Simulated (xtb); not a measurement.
# C3H6SSi (SMILES C#C[SiH2]SC) at 3 levels

Wanted: a comparison of 3 runs (GFN2-xTB, GFN0-xTB, GFN1-xTB) of C3H6SSi. 

The results are computed with xtb 6.7.1.

## 1. Starting point

The species is C3H6SSi (11 atoms), meant as a singlet with charge 0. As SMILES, `C#C[SiH2]SC`. Geometry: relaxed at GFN2-xTB. This is one conformer, not always the lowest.

Bond lengths: C1–C2 1.203 Å, C2–Si3 1.849 Å, Si3–S4 2.153 Å, S4–C5 1.820 Å, C1–H6 1.053 Å, Si3–H7 1.462 Å, Si3–H8 1.453 Å, C5–H9 1.086 Å, C5–H10 1.085 Å, C5–H11 1.086 Å. Some angles: C1–C2–Si3 176.1°, C2–Si3–S4 107.5°, Si3–S4–C5 99.8°, C2–C1–H6 178.7°, C2–Si3–H7 108.3°, C2–Si3–H8 112.3°, S4–Si3–H7 108.3°, S4–Si3–H8 104.3°, S4–C5–H9 109.5°, S4–C5–H10 106.9°.

## 2. Energy and gradient at GFN2-xTB (run 1)

input.inp

```
$chrg 0
$spin 0
$end
```

mol.coord

```
$coord
     -2.340180140953      1.879842856994      3.802903750458  c
     -1.040048567210      0.227012799351      2.938146178568  c
      0.859107290777     -2.268030397515      1.397735928079  si
     -0.176349241950     -2.343846209635     -2.536730555175  s
      0.508298533002      0.917556519812     -3.385803400231  c
     -3.455383116139      3.322686547668      4.597722558476  h
      3.526134462245     -1.569398649240      1.581946430708  h
      0.224027032074     -4.776339471775      2.314139714955  h
     -0.585720612328      2.178325098379     -2.192762605971  h
     -0.036490611467      1.149992833141     -5.348869795753  h
      2.516604971948      1.282179175559     -3.168447101376  h
$end
```

Run with:

```
$ xtb mol.coord --input input.inp --grad --json > out.txt
```

Output:

```text
* xtb version 6.7.1
[...]
          :  # basis functions                  38          :
[...]
          :  # electrons                        28          :
[...]
          :  Hamiltonian                  GFN2-xTB          :
[...]
          :  net charge                          0          :
          :  unpaired electrons                  0          :
[...]
   *** convergence criteria satisfied after 13 iterations ***
[...]
         ::                     SUMMARY                     ::
         :::::::::::::::::::::::::::::::::::::::::::::::::::::
         :: total energy             -14.395810602020 Eh    ::
         :: gradient norm              0.000831814681 Eh/a0 ::
         :: HOMO-LUMO gap              3.609249347711 eV    ::
         ::.................................................::
         :: SCC energy               -14.631131479289 Eh    ::
         :: -> isotropic ES            0.021928447267 Eh    ::
         :: -> anisotropic ES         -0.001280291758 Eh    ::
         :: -> anisotropic XC          0.013706114113 Eh    ::
         :: -> dispersion             -0.007663118521 Eh    ::
         :: repulsion energy           0.235320877269 Eh    ::
         :: add. restraining           0.000000000000 Eh    ::
         :: total charge              -0.000000000000 e     ::
         :::::::::::::::::::::::::::::::::::::::::::::::::::::
[...]
        14        2.0000           -0.3613900              -9.8339 (HOMO)
        15                         -0.2287525              -6.2247 (LUMO)
[...]
     #   Z          covCN         q      C6AA      α(0)
     1   6          1.910    -0.069    32.975     9.274
     2   6          1.862    -0.111    34.219     9.449
     3  14          3.598     0.501    98.103    19.025
     4  16          1.844    -0.355   156.570    21.061
     5   6          3.746    -0.039    21.347     6.591
     6   1          0.928     0.081     1.970     2.195
     7   1          0.919    -0.073     4.704     3.392
     8   1          0.921    -0.073     4.710     3.394
     9   1          0.925     0.042     2.426     2.436
    10   1          0.925     0.057     2.239     2.340
    11   1          0.925     0.039     2.456     2.451
[...]
          | TOTAL ENERGY              -14.395810602020 Eh   |
          | GRADIENT NORM               0.000831814681 Eh/α |
          | HOMO-LUMO GAP               3.609249347711 eV   |
           -------------------------------------------------
[...]
```

Standard error:

```text
normal termination of xtb
```

Wall time 0.026 s (1 thread of Arm Neoverse V1, shared host).

## 3. Energy and gradient at GFN0-xTB (run 2)

mol.coord is that of step 2.

Run with:

```
$ xtb mol.coord --grad --gfn 0 -P 1 | tee xtb.out
```

Output:

```text
* xtb version 6.7.1
[...]
          :  # basis functions                  44          :
[...]
          :  # electrons                        28          :
[...]
 Zeroth order Hamiltonian       ...        0 min,  0.000 sec ( 15.208%)
[...]
         ::                     SUMMARY                     ::
         :::::::::::::::::::::::::::::::::::::::::::::::::::::
         :: total energy             -14.745424029954 Eh    ::
         :: gradient norm              0.030837230059 Eh/a0 ::
         :: HOMO-LUMO gap              3.993729846911 eV    ::
         ::.................................................::
         :: H0 energy                -14.931359471166 Eh    ::
         :: repulsion energy           0.245361556273 Eh    ::
         :: electrostat energy        -0.056193025025 Eh    ::
         :: -> Gsolv                   0.000000000000 Eh    ::
         ::    -> Gsasa                0.000000000000 Eh    ::
         ::    -> Gshift               0.000000000000 Eh    ::
         :: dispersion energy         -0.003233090036 Eh    ::
         :: short-range corr.          0.000000000000 Eh    ::
         :: add. restraining           0.000000000000 Eh    ::
         :: total charge              -0.000000000000 e     ::
         :::::::::::::::::::::::::::::::::::::::::::::::::::::
[...]
        14        2.0000           -0.4110386             -11.1849 (HOMO)
        15                         -0.2642717              -7.1912 (LUMO)
[...]
     #   Z          covCN         q      C6AA      α(0)
     1   6          1.910    -0.175    36.732     9.777
     2   6          1.862    -0.249    39.238    10.106
     3  14          3.598     0.511   137.786    21.761
     4  16          1.844    -0.096   142.440    20.123
     5   6          3.746    -0.385    32.315     8.206
     6   1          0.928     0.149     1.399     1.849
     7   1          0.919    -0.088     5.173     3.557
     8   1          0.921    -0.089     5.187     3.562
     9   1          0.925     0.149     1.398     1.849
    10   1          0.925     0.142     1.444     1.879
    11   1          0.925     0.130     1.532     1.936
[...]
          | TOTAL ENERGY              -14.745424029954 Eh   |
          | GRADIENT NORM               0.030837230059 Eh/α |
          | HOMO-LUMO GAP               3.993729846911 eV   |
           -------------------------------------------------
[...]
```

Standard error:

```text
normal termination of xtb
```

It took 0.022 s on 1 thread of Arm Neoverse V1, shared host.

## 4. Energy and gradient at GFN1-xTB (run 3)

mol.coord is that of step 3.

Run with:

```
$ xtb mol.coord --grad --json --gfn 1 --chrg 0 | tee out.txt
```

Output:

```text
* xtb version 6.7.1
[...]
          :  # basis functions                  44          :
[...]
          :  # electrons                        28          :
[...]
          :  Hamiltonian                  GFN1-xTB          :
[...]
          :  net charge                          0          :
          :  unpaired electrons                  0          :
[...]
   *** convergence criteria satisfied after 10 iterations ***
[...]
         ::                     SUMMARY                     ::
         :::::::::::::::::::::::::::::::::::::::::::::::::::::
         :: total energy             -15.103704457939 Eh    ::
         :: gradient norm              0.044785945271 Eh/a0 ::
         :: HOMO-LUMO gap              4.491689653279 eV    ::
         ::.................................................::
         :: SCC energy               -15.330496167938 Eh    ::
         :: -> electrostatic           0.005166598448 Eh    ::
         :: repulsion energy           0.231267662578 Eh    ::
         :: dispersion energy         -0.004475952579 Eh    ::
         :: halogen bond corr.         0.000000000000 Eh    ::
         :: add. restraining           0.000000000000 Eh    ::
         :: total charge               0.000000000000 e     ::
         :::::::::::::::::::::::::::::::::::::::::::::::::::::
[...]
        14        2.0000           -0.4105238             -11.1709 (HOMO)
        15                         -0.2454573              -6.6792 (LUMO)
[...]
     #   Z sym  total        # sym  WBO       # sym  WBO       # sym  WBO
 ---------------------------------------------------------------------------
     1   6      3.985 --     2      2.816     6      0.979     3      0.143
     2   6      3.936 --     1      2.816     3      1.056
     3  14      4.458 --     4      1.307     2      1.056     8      0.927
                             7      0.925     1      0.143
     4  16      2.346 --     3      1.307     5      0.938
     5   6      3.982 --    11      0.992     9      0.990    10      0.990
                             4      0.938
     6   1      0.995 --     1      0.979
     7   1      0.992 --     3      0.925
     8   1      0.993 --     3      0.927
     9   1      1.012 --     5      0.990
    10   1      1.015 --     5      0.990
    11   1      1.009 --     5      0.992
[...]
          | TOTAL ENERGY              -15.103704457939 Eh   |
          | GRADIENT NORM               0.044785945271 Eh/α |
          | HOMO-LUMO GAP               4.491689653279 eV   |
           -------------------------------------------------
[...]
```

Standard error:

```text
normal termination of xtb
```

Run time: 0.026 s. Hardware: 1 thread of Arm Neoverse V1, shared host.

## 5. All runs side by side

| run | level | energy (Eh) | dipole moment (D) | HOMO energy (eV) | LUMO energy (eV) | wall time |
| --- | --- | --- | --- | --- | --- | --- |
| 1 | GFN2-xTB | -14.395811 | 2.73 | -9.83 | -6.22 | 0.026 s |
| 2 | GFN0-xTB | -14.745424 | 2.44 | -11.18 | -7.19 | 0.022 s |
| 3 | GFN1-xTB | -15.103704 | 1.60 | -11.17 | -6.68 | 0.026 s |

## 6. Outcome

| quantity | value |
| --- | --- |
| run 3: total energy | -15.10370 Eh |
| run 3: dipole moment | 1.60 D |
| run 3: HOMO energy | -11.17 eV |
| run 3: LUMO energy | -6.68 eV |
| run 3: HOMO–LUMO gap | 4.49 eV |
| run 3: dispersion energy | -11.75 kJ/mol |
| run 3: largest force on an atom | 1.422 eV/Å |

The dipole moment (its size) runs from 1.60 D (GFN1-xTB) to 2.73 D (GFN2-xTB). The HOMO–LUMO gap runs from 3.61 eV (GFN2-xTB) to 4.49 eV (GFN1-xTB). Force-field and semi-empirical energies have zeros of their own, so their totals don't compare. All runs together took 0.074 s, the longest 0.026 s.
